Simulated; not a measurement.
# CS (SMILES [C-]#[S+]) at HF/STO-3G

Aim: the electronic atomisation energy of CS at HF/STO-3G, from 3 runs. 

The results are computed with an electronic-structure code.

## (1) The molecule

CS: 2 atoms, total charge 0, spin state singlet. SMILES: `[C-]#[S+]`. Geometry: the measured bond length.

Bond lengths: C1–S2 1.535 Å.

## (2) A single-point energy at HF/STO-3G

molecule.yaml

```yaml
crystal:
  periodic: [false, false, false]
  atoms:
    - {symbol: C, position_ang: [0.000000, 0.000000, 0.000000]}
    - {symbol: S, position_ang: [0.000000, 0.000000, 1.534941]}
basis:
  gaussian:
    orbitals: STO-3G
hamiltonian:
  xc: hf
accuracy: high
output: {orbitals: {seedname: orbitals}}
```

Run with:

```bash
$ dft run molecule.yaml --threads 1 --pin off --max-ram 3480MiB --events-out events.jsonl --progress --plain --runs-dir runs
```

Output:

```text
Warning: RAYON_NUM_THREADS=1 ignored (pool sized by the plan → 1); use --threads N
Functional definition: HF
  name "HF"
  exchange = exact_x
  correlation = 0
224 factors; integrals over basis functions are off by at most 9.3e-9 eV
mean field evaluation 1: about -11713.3227 eV, gradient 1.1e1 eV
mean field evaluation 2: about -11713.3278 eV, gradient 1.1e1 eV
mean field evaluation 4: about -11713.7144 eV, gradient 1.0e0 eV
mean field evaluation 8: about -11713.7209 eV, gradient 7.9e-3 eV
mean field -11713.72091551 eV, -430.4713037998 hartree, gradient 2.9e-8 eV, S^2 0.000000; 0 other end points of the search recorded, 0 dependent functions left out
reference -11713.72091551 eV, -430.4713037998 hartree; 11, 11 occupied and 3, 3 virtual orbitals, 224 factors
Total energy: -11713.72091551 eV, -430.4713037998 hartree
```

Wall time 0.06 s (1 thread of Arm Neoverse V1, shared host).

## (3) The C atom at the same level

molecule.yaml

```yaml
crystal:
  periodic: [false, false, false]
  atoms:
    - symbol: C
      position_ang: [0.000000, 0.000000, 0.000000]
basis:
  gaussian:
    orbitals: STO-3G
hamiltonian:
  xc: hf
magnetization:
  spin_polarized: true
  initial_magnetization: 2
accuracy: high
total_charge: 0
```

Run with:

```bash
$ dft run molecule.yaml --threads 1 --pin off --max-ram 3480MiB --events-out events.jsonl --progress --plain --runs-dir runs
```

Output:

```text
Warning: RAYON_NUM_THREADS=1 ignored (pool sized by the plan → 1); use --threads N
[... 4 set-up lines as earlier in the session ...]
15 factors; integrals over basis functions are off by at most 9.8e-10 eV
mean field evaluation 1: about -1012.2198 eV, gradient 0.0e0 eV
mean field evaluation 2: about -1012.2198 eV, gradient 0.0e0 eV
mean field -1012.21982732 eV, -37.1983925466 hartree, gradient 0.0e0 eV, S^2 2.000000; 2 other end points of the search recorded, 0 dependent functions left out
reference -1012.21982732 eV, -37.1983925466 hartree; 4, 2 occupied and 1, 3 virtual orbitals, 15 factors
Total energy: -1012.21982732 eV, -37.1983925466 hartree
```

It took 0.04 s on 1 thread of Arm Neoverse V1, shared host.

## (4) The S atom, same level

in.yaml

```yaml
crystal:
  periodic: [false, false, false]
  atoms:
    - symbol: S
      position_ang: [0.000000, 0.000000, 0.000000]
basis:
  gaussian:
    orbitals: STO-3G
magnetization:
  spin_polarized: true
  initial_magnetization: 2
hamiltonian:
  xc: hf
accuracy: high
```

Run with:

```bash
$ dft run in.yaml --threads 1 --pin off --max-ram 3480MiB --events-out events.jsonl --progress --plain --runs-dir runs
```

Output:

```text
Warning: RAYON_NUM_THREADS=1 ignored (pool sized by the plan → 1); use --threads N
[... 4 set-up lines as earlier in the session ...]
42 factors; integrals over basis functions are off by at most 2.4e-9 eV
mean field evaluation 1: about -10697.6155 eV, gradient 9.4e-1 eV
mean field evaluation 2: about -10697.6169 eV, gradient 9.4e-1 eV
mean field evaluation 4: about -10697.6182 eV, gradient 5.4e-6 eV
mean field evaluation 8: about -10697.6182 eV, gradient 1.5e-3 eV
mean field -10697.61824501 eV, -393.1302193981 hartree, gradient 1.5e-9 eV, S^2 2.000000; 0 other end points of the search recorded, 0 dependent functions left out
reference -10697.61824501 eV, -393.1302193981 hartree; 9, 7 occupied and 0, 2 virtual orbitals, 42 factors
Total energy: -10697.61824501 eV, -393.1302193981 hartree
```

It took 0.04 s on 1 thread of Arm Neoverse V1, shared host.

## (5) Outcome

Level: HF/STO-3G.

```
                     quantity          value
       molecule: total energy  -430.47130 Eh
        molecule: HOMO energy       -9.27 eV
        molecule: LUMO energy        6.84 eV
      molecule: HOMO–LUMO gap       16.11 eV
         C atom: total energy   -37.19839 Eh
                 C atom: ⟨S²⟩          2.000
         S atom: total energy  -393.13022 Eh
                 S atom: ⟨S²⟩          2.000
electronic atomisation energy       3.883 eV
```

What this shows: Taking the molecule apart into free atoms costs 3.88 eV (375 kJ/mol), before zero-point energy and without spin-orbit coupling. Hartree–Fock lacks the correlation of the bonding pairs, which as a rule makes this value much too low; in minimal bases other errors can mask that.
